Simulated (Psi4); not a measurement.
# SiHBr (SMILES [SiH]Br): HF/STO-3G

What is the vertical ionisation energy of SiHBr at HF/STO-3G? 

The results are computed with Psi4 1.11.

## 1. Starting point

The species is SiHBr (3 atoms), meant as a singlet with charge 0. As SMILES, `[SiH]Br`. Geometry: relaxed at PBE0-D4/def2-TZVP.

Bond lengths: Si1–Br2 2.245 Å, Si1–H3 1.527 Å. Angles: Br2–Si1–H3 94.0°.

## 2. Energy and forces at HF/STO-3G

File input.json:

```json
{
 "schema_name": "qcschema_input",
 "schema_version": 1,
 "molecule": {
  "schema_name": "qcschema_molecule",
  "schema_version": 2,
  "symbols": ["Si", "Br", "H"],
  "geometry": [-1.18051191, 0.98624806, -0.55954791, 2.53393376, 0.75872504, 1.47663199, -1.37401987, -1.86761633, -0.94221745],
  "molecular_charge": 0,
  "molecular_multiplicity": 1,
  "fix_symmetry": "c1"
 },
 "driver": "gradient",
 "model": {
  "method": "hf",
  "basis": "STO-3G"
 },
 "keywords": {
  "puream": true,
  "e_convergence": 1e-09,
  "d_convergence": 1e-08,
  "scf_type": "pk",
  "scf_properties": ["LOWDIN_CHARGES", "DIPOLE", "MAYER_INDICES"]
 }
}
```

Started as:

```bash
$ psi4 --qcschema input.json -n 1 --memory 1600MB
```

stdout:

```text
[...]
  Running in c1 symmetry.
[...]
  Nuclear repulsion =  126.973584238758761
[...]
  Multiplicity = 1
[...]
  Nalpha       = 25
  Nbeta        = 25
[...]
    Number of basis functions: 28
[...]
   @RHF iter   1: -2830.78522796612515   -2.21630e+00   6.58697e-03 ADIIS/DIIS
[...]
   @RHF iter   9: -2830.83146842993165   -3.63798e-12   2.82239e-09 DIIS
[...]
    Orbital Energies [Eh]
    ---------------------
    Doubly Occupied:
       1A   -484.396255     2A    -67.966198     3A    -63.126179
       4A    -57.675474     5A    -57.674141     6A    -57.673822
       7A     -9.080239     8A     -6.829869     9A     -6.821429
      10A     -6.819716    11A     -5.963377    12A     -3.980119
      13A     -3.980019    14A     -3.977945    15A     -2.184847
      16A     -2.182481    17A     -2.180837    18A     -2.173123
      19A     -2.173044    20A     -0.853096    21A     -0.587762
      22A     -0.377738    23A     -0.307655    24A     -0.304880
      25A     -0.243337
[...]
  @RHF Final Energy: -2830.83146842993165
   => Energetics <=
    Nuclear Repulsion Energy =            126.9735842387587610
    One-Electron Energy =               -4216.5429405260747444
    Two-Electron Energy =                1258.7378878573845213
    Total Energy =                      -2830.8314684299316468
[...]
 Multipole Moments:
 ------------------------------------------------------------------------------------
     Multipole            Electronic (a.u.)      Nuclear  (a.u.)        Total (a.u.)
 ------------------------------------------------------------------------------------
 L = 1.  Multiply by 2.5417464519 to convert [e a0] to [Debye]
 Dipole X            :          5.8438572           -6.8355258           -0.9916686
 Dipole Y            :          1.1895890           -1.1682352            0.0213538
 Dipole Z            :         -0.0000000           -0.0000000           -0.0000000
 Magnitude           :                                                    0.9918985
[...]
  -Total Gradient:
     Atom            X                  Y                   Z
    ------   -----------------  -----------------  -----------------
       1       -0.001752031572     0.029440349847    -0.000000000000
       2        0.006424413362     0.000320561324     0.000000000000
       3       -0.004672381819    -0.029760911162     0.000000000000
[...]
```

The result, in JSON:

```text
{
 "driver": "gradient",
 "model": {
  "method": "hf",
  "basis": "STO-3G"
 },
 "success": true,
 "return_result": [-0.0017520315720195023, 0.02944034984666788, -2.656479417387925e-16, 0.006424413361709264, 0.00032056132449844073, 4.312772467625305e-18, -0.004672381818676397, -0.029760911161821973, 2.6133516926360303e-16],
 "properties": {
  "calcinfo_nbasis": 28,
  "calcinfo_nmo": 28,
  "calcinfo_nalpha": 25,
  "calcinfo_nbeta": 25,
  "calcinfo_natom": 3,
  "nuclear_repulsion_energy": 126.97358423875876,
  "return_energy": -2830.8314684299316,
  "return_gradient": [-0.0017520315720195023, 0.02944034984666788, -2.656479417387925e-16, 0.006424413361709264, 0.00032056132449844073, 4.312772467625305e-18, -0.004672381818676397, -0.029760911161821973, 2.6133516926360303e-16],
  "scf_one_electron_energy": -4216.542940526075,
  "scf_two_electron_energy": 1258.7378878573845,
  "scf_dipole_moment": [-0.991668621863881, 0.021353803814661232, -3.133434787768517e-15],
  "scf_total_energy": -2830.8314684299316,
  "scf_total_gradient": [-0.0017520315720195023, 0.02944034984666788, -2.656479417387925e-16, 0.006424413361709264, 0.00032056132449844073, 4.312772467625305e-18, -0.004672381818676397, -0.029760911161821973, 2.6133516926360303e-16],
  "scf_iterations": 9
 }
}
```

Wall time 3.9 s (1 thread of Intel Xeon Platinum 8259CL at 2.50GHz (Skylake/Cascade Lake), shared host); peak memory 0.2 GiB.

## 3. The doublet cation

File brhsi.in:

```
memory 1600 MB

molecule system {
  1 2
  Si    -0.624700     0.521900    -0.296100
  Br     1.340900     0.401500     0.781400
  H     -0.727100    -0.988300    -0.498600
  units angstrom
  symmetry c1
}

set basis STO-3G
set reference uhf
set puream true
set e_convergence 1e-09
set d_convergence 1e-08
set scf_type pk
set maxiter 200

e, wfn = gradient("hf", return_wfn=True)
oeprop(wfn, "QUADRUPOLE", "LOWDIN_CHARGES", "DIPOLE", title="HF")
```

Started as:

```bash
$ psi4 brhsi.in brhsi.out -n 1
```

brhsi.out:

```text
[...]
  Running in c1 symmetry.
[...]
  Nuclear repulsion =  126.973584171130398
[...]
  Multiplicity = 2
[...]
  Nalpha       = 25
  Nbeta        = 24
[...]
    Number of basis functions: 28
[...]
   @UHF iter   1: -2830.44939835650939   -1.88047e+00   1.11655e-02 ADIIS/DIIS
[...]
   @UHF iter  17: -2830.59997599252392   -1.36424e-12   3.61524e-09 DIIS
[...]
   @S^2 Observed:                7.735579242E-01
[...]
    Orbital Energies [Eh]
    ---------------------
    Alpha Occupied:
       1A   -484.755526     2A    -68.370521     3A    -63.480133
       4A    -58.031119     5A    -58.027882     6A    -58.027833
       7A     -9.423522     8A     -7.176365     9A     -7.161723
      10A     -7.161273    11A     -6.351536    12A     -4.378059
      13A     -4.367934    14A     -4.366208    15A     -2.531148
      16A     -2.526937    17A     -2.526900    18A     -2.514679
      19A     -2.514676    20A     -1.149547    21A     -0.901367
      22A     -0.698725    23A     -0.620050    24A     -0.584189
      25A     -0.569725
    Alpha Virtual:
[...]
  @UHF Final Energy: -2830.59997599252392
   => Energetics <=
    Nuclear Repulsion Energy =            126.9735841711303976
    One-Electron Energy =               -4199.5777492114048073
    Two-Electron Energy =                1242.0041890477507422
    Total Energy =                      -2830.5999759925234684
  UHF NO Occupations:
  HONO-2 :   23  A 1.9973354
  HONO-1 :   24  A 1.9910504
[...]
  -Total Gradient:
     Atom            X                  Y                   Z
    ------   -----------------  -----------------  -----------------
       1       -0.047675964621     0.046954441941    -0.000000000000
       2        0.030339198627    -0.015953454460     0.000000000000
       3        0.017336765947    -0.031000987480     0.000000000000
[...]
 Multipole Moments:
 ------------------------------------------------------------------------------------
     Multipole            Electronic (a.u.)      Nuclear  (a.u.)        Total (a.u.)
 ------------------------------------------------------------------------------------
 L = 1.  Multiply by 2.5417464519 to convert [e a0] to [Debye]
 Dipole X            :          3.9340822           -6.8355258           -2.9014437
 Dipole Y            :          1.2870425           -1.1682352            0.1188073
 Dipole Z            :         -0.0000000            0.0000000           -0.0000000
 Magnitude           :                                                    2.9038751
 L = 2.  Multiply by 1.3450342976 to convert [e a0^2] to [Debye ang]
 Quadrupole XX       :       -200.9252009          191.5604706           -9.3647303
 Quadrupole XY       :         -0.2655342           -0.5647041           -0.8302383
[...]
```

Run time: 3.6 s. Hardware: 1 thread of Intel Xeon Platinum 8259CL at 2.50GHz (Skylake/Cascade Lake), shared host; peak memory 0.19 GiB.

## 4. Summary of results

Level: HF/STO-3G.

| quantity | value |
| --- | --- |
| singlet SiHBr: total energy | -2830.83147 Eh |
| singlet SiHBr: dipole moment | 2.52 D |
| singlet SiHBr: HOMO energy | -6.62 eV |
| singlet SiHBr: LUMO energy | 4.96 eV |
| singlet SiHBr: HOMO–LUMO gap | 11.58 eV |
| singlet SiHBr: largest force on an atom | 1.549 eV/Å |
| doublet cation: total energy | -2830.59998 Eh |
| doublet cation: HOMO energy (highest over α and β) | -15.22 eV |
| doublet cation: LUMO energy (lowest over α and β) | -5.88 eV |
| doublet cation: ⟨S²⟩ | 0.774 |
| doublet cation: largest force on an atom | 3.441 eV/Å |
| vertical ionisation energy (to the doublet cation) | 6.299 eV |

**Reading.** The vertical ionisation energy comes to 6.30 eV (608 kJ/mol). The largest force (singlet SiHBr) is 1.55 eV/Å: the shape isn't a stationary point for this species at this level. −ε(HOMO) before ionisation, 6.62 eV, is 0.32 eV above this ionisation energy. 
